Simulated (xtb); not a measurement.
# A workflow on GaNH3OF (SMILES [NH2][Ga]([OH])[F]), part 2 of 2

xtb 6.7.1.

## 3. An optimisation with harmonic vibrations at GFN2-xTB (run 3)

struc.xyz reads:

```xyz
7

N     -0.873376     1.123774    -0.338174
Ga     0.132691    -0.415362    -0.197030
O      1.802314    -0.599763     0.217462
F     -0.682212    -1.875629    -0.719290
H     -1.859828     0.999252    -0.337779
H     -0.607136     1.856937     0.331219
H      2.034551    -0.963875     1.129225
```

Launch:

```
$ xtb struc.xyz --ohess tight --gfn 2 > struc.out
```

The program printed, cut to the lines that bear on the results:

```text
* xtb version 6.7.1
[...]
          :  # basis functions                  25          :
[...]
          :  # electrons                        24          :
[...]
          :  Hamiltonian                  GFN2-xTB          :
[...]
          :  net charge                          0          :
          :  unpaired electrons                  0          :
[...]
   *** convergence criteria satisfied after 11 iterations ***
[...]
   *** GEOMETRY OPTIMIZATION CONVERGED AFTER 24 ITERATIONS ***
[...]
   *** convergence criteria satisfied after 3 iterations ***
[...]
         ::                     SUMMARY                     ::
         :::::::::::::::::::::::::::::::::::::::::::::::::::::
         :: total energy             -14.541762074639 Eh    ::
         :: gradient norm              0.000130916256 Eh/a0 ::
         :: HOMO-LUMO gap              3.747360662060 eV    ::
         ::.................................................::
         :: SCC energy               -14.609879858609 Eh    ::
         :: -> isotropic ES            0.069690613523 Eh    ::
         :: -> anisotropic ES         -0.002383548254 Eh    ::
         :: -> anisotropic XC          0.001892984305 Eh    ::
         :: -> dispersion             -0.002567588658 Eh    ::
         :: repulsion energy           0.068117783970 Eh    ::
         :: add. restraining           0.000000000000 Eh    ::
         :: total charge              -0.000000000000 e     ::
         :::::::::::::::::::::::::::::::::::::::::::::::::::::
[...]
        12        2.0000           -0.4373023             -11.8996 (HOMO)
        13                         -0.2995892              -8.1522 (LUMO)
[...]
     #   Z          covCN         q      C6AA      α(0)
     1   7 N        2.527    -0.304    27.875     7.841
     2  31 Ga       2.270     0.194   213.801    32.791
     3   8 O        1.563    -0.412    21.151     6.205
     4   9 F        0.693    -0.250    11.782     4.053
     5   1 H        0.862     0.213     1.042     1.599
     6   1 H        0.863     0.212     1.046     1.602
     7   1 H        0.813     0.348     0.592     1.208
[...]
          | TOTAL ENERGY              -14.541762074639 Eh   |
          | TOTAL ENTHALPY            -14.497291783266 Eh   |
          | TOTAL FREE ENERGY         -14.535769090859 Eh   |
          | GRADIENT NORM               0.000130902572 Eh/α |
[...]
```

Standard error:

```text
normal termination of xtb
```

It also wrote vibspectrum:

```text
$vibrational spectrum
#  mode     symmetry     wave number   IR intensity    selection rules
#                         cm**(-1)      (km*mol⁻¹)        IR
     1                      -0.00         0.00000          -
     2                      -0.00         0.00000          -
     3                      -0.00         0.00000          -
     4                       0.00         0.00000          -
     5                       0.00         0.00000          -
     6                       0.00         0.00000          -
     7        a            112.85         0.10640         YES
     8        a            150.54        12.89154         YES
     9        a            153.24        32.94830         YES
    10        a            202.43        50.42317         YES
    11        a            306.55       163.16619         YES
    12        a            439.93        34.01849         YES
    13        a            505.86       150.21522         YES
    14        a            546.23       137.64864         YES
    15        a            614.00        57.82553         YES
    16        a            625.13        76.26057         YES
    17        a            711.40       148.64712         YES
    18        a           1402.88        24.24818         YES
    19        a           3338.01        13.22115         YES
    20        a           3378.43         3.85085         YES
    21        a           3593.43        60.08483         YES
$end
```

It also wrote xtbopt.xyz:

```text
7
 energy: -14.541762074639 gnorm: 0.000130916256 xtb: 6.7.1
N           -0.87030298119269        1.16291730366596       -0.37858888869501
Ga           0.08546807518238       -0.37345007227167       -0.07793701829302
O            1.66556235142094       -0.42325661817964        0.63543674677363
F           -0.54094830530964       -1.92087768824380       -0.61903135605314
H           -1.87696436014455        1.03221711564110       -0.41606734103620
H           -0.65005298488546        1.90634608601064        0.27657916617035
H            2.13424316009293       -1.25856169968188        0.66524165737459
```

Wall time 0.098 s (1 thread of AMD EPYC 9R45 (Zen 5), shared host).

## 4. An optimisation with harmonic vibrations at GFN2-xTB (run 4)

mol.xyz reads:

```xyz
7

N     -0.85149000     1.15823000    -0.37620000
Ga     0.08829000    -0.39013000    -0.08988000
O      1.67553000    -0.46720000     0.60431000
F     -0.56439000    -1.92844000    -0.62647000
H     -1.85962000     1.03905000    -0.41292000
H     -0.62066000     1.89826000     0.27858000
H      2.13233000    -1.30977000     0.62258000
```

Launch:

```
$ xtb mol.xyz --ohess tight -c 0 --gfn 2 > mol.out 2> xtb.err
```

The program printed, cut to the lines that bear on the results:

```text
* xtb version 6.7.1
[...]
          :  # basis functions                  25          :
[...]
          :  # electrons                        24          :
[...]
          :  Hamiltonian                  GFN2-xTB          :
[...]
          :  net charge                          0          :
          :  unpaired electrons                  0          :
[...]
   *** convergence criteria satisfied after 11 iterations ***
[...]
   *** GEOMETRY OPTIMIZATION CONVERGED AFTER 1 ITERATIONS ***
[...]
   *** convergence criteria satisfied after 3 iterations ***
[...]
         ::                     SUMMARY                     ::
         :::::::::::::::::::::::::::::::::::::::::::::::::::::
         :: total energy             -14.541761641829 Eh    ::
         :: gradient norm              0.000557683863 Eh/a0 ::
         :: HOMO-LUMO gap              3.744964173112 eV    ::
         ::.................................................::
         :: SCC energy               -14.609913381274 Eh    ::
         :: -> isotropic ES            0.069729499412 Eh    ::
         :: -> anisotropic ES         -0.002401910932 Eh    ::
         :: -> anisotropic XC          0.001883920354 Eh    ::
         :: -> dispersion             -0.002567166961 Eh    ::
         :: repulsion energy           0.068151739445 Eh    ::
         :: add. restraining           0.000000000000 Eh    ::
         :: total charge               0.000000000000 e     ::
         :::::::::::::::::::::::::::::::::::::::::::::::::::::
[...]
        12        2.0000           -0.4371435             -11.8953 (HOMO)
        13                         -0.2995186              -8.1503 (LUMO)
[...]
     #   Z          covCN         q      C6AA      α(0)
     1   7 N        2.527    -0.304    27.872     7.840
     2  31 Ga       2.270     0.194   213.807    32.791
     3   8 O        1.563    -0.412    21.148     6.205
     4   9 F        0.693    -0.251    11.786     4.053
     5   1 H        0.862     0.213     1.041     1.598
     6   1 H        0.862     0.212     1.046     1.602
     7   1 H        0.813     0.348     0.592     1.208
[...]
          | TOTAL ENERGY              -14.541761641829 Eh   |
          | TOTAL ENTHALPY            -14.497294883101 Eh   |
          | TOTAL FREE ENERGY         -14.535762189408 Eh   |
          | GRADIENT NORM               0.000557690389 Eh/α |
[...]
```

Standard error:

```text
normal termination of xtb
```

It also wrote vibspectrum:

```text
$vibrational spectrum
#  mode     symmetry     wave number   IR intensity    selection rules
#                         cm**(-1)      (km*mol⁻¹)        IR
     1                      -0.00         0.00000          -
     2                      -0.00         0.00000          -
     3                      -0.00         0.00000          -
     4                       0.00         0.00000          -
     5                       0.00         0.00000          -
     6                       0.00         0.00000          -
     7        a            113.03         0.11814         YES
     8        a            150.77        12.98741         YES
     9        a            153.78        33.21979         YES
    10        a            201.47        49.63935         YES
    11        a            311.27       161.40535         YES
    12        a            439.47        35.98652         YES
    13        a            502.86       157.35233         YES
    14        a            546.32       133.54238         YES
    15        a            613.27        55.34829         YES
    16        a            626.35        72.33378         YES
    17        a            710.79       152.19961         YES
    18        a           1402.02        23.97283         YES
    19        a           3339.36        12.94595         YES
    20        a           3381.62         4.25586         YES
    21        a           3588.46        60.23244         YES
$end
```

It also wrote xtbopt.xyz:

```text
7
 energy: -14.541761641829 gnorm: 0.000557683863 xtb: 6.7.1
N           -0.85148524870127        1.15823380178758       -0.37619904922902
Ga           0.08828764354352       -0.39013061914797       -0.08987962728425
O            1.67552966316155       -0.46720771833857        0.60430496671018
F           -0.56440228406386       -1.92843813821646       -0.62646466413973
H           -1.85961600088291        1.03905901625792       -0.41291532218285
H           -0.62064908830297        1.89826373594798        0.27857885342128
H            2.13232531524594       -1.30978007823812        0.62257484273931
```

Run time: 0.069 s. Hardware: 1 thread of AMD EPYC 9R45 (Zen 5), shared host.

## 5. Summary of results

What follows sums up all 2 parts.

| quantity | value |
| --- | --- |
| run 1, GFN2-xTB: total energy at the end | -14.53847 Eh |
| run 1, GFN2-xTB: dipole moment | 3.35 D |
| run 1, GFN2-xTB: HOMO energy | -11.83 eV |
| run 1, GFN2-xTB: LUMO energy | -8.20 eV |
| run 1, GFN2-xTB: HOMO–LUMO gap | 3.63 eV |
| run 1, GFN2-xTB: dispersion energy | -6.75 kJ/mol |
| run 1, GFN2-xTB: mean polarisability (D4 model) | 55.3 bohr³ |
| run 3, GFN2-xTB: total energy at the end | -14.54176 Eh |
| run 3, GFN2-xTB: dipole moment | 2.20 D |
| run 3, GFN2-xTB: HOMO energy | -11.90 eV |
| run 3, GFN2-xTB: LUMO energy | -8.15 eV |
| run 3, GFN2-xTB: HOMO–LUMO gap | 3.75 eV |
| run 3, GFN2-xTB: dispersion energy | -6.74 kJ/mol |
| run 3, GFN2-xTB: lowest harmonic wavenumber | 113 cm⁻¹ |
| run 3, GFN2-xTB: highest harmonic wavenumber | 3593 cm⁻¹ |
| run 3, GFN2-xTB: zero-point energy | 96.2 kJ/mol |
| run 4, GFN2-xTB: total energy at the end | -14.54176 Eh |
| run 4, GFN2-xTB: dipole moment | 2.19 D |
| run 4, GFN2-xTB: highest harmonic wavenumber | 3588 cm⁻¹ |

**Reading.** All 15 modes (run 3, GFN2-xTB) are real, so the shape is a minimum at this level. Mulliken charges (run 3, GFN2-xTB) run from -0.41 on O3 to +0.35 on H7. All 15 modes (run 4, GFN2-xTB) are real, so the shape is a minimum at this level.
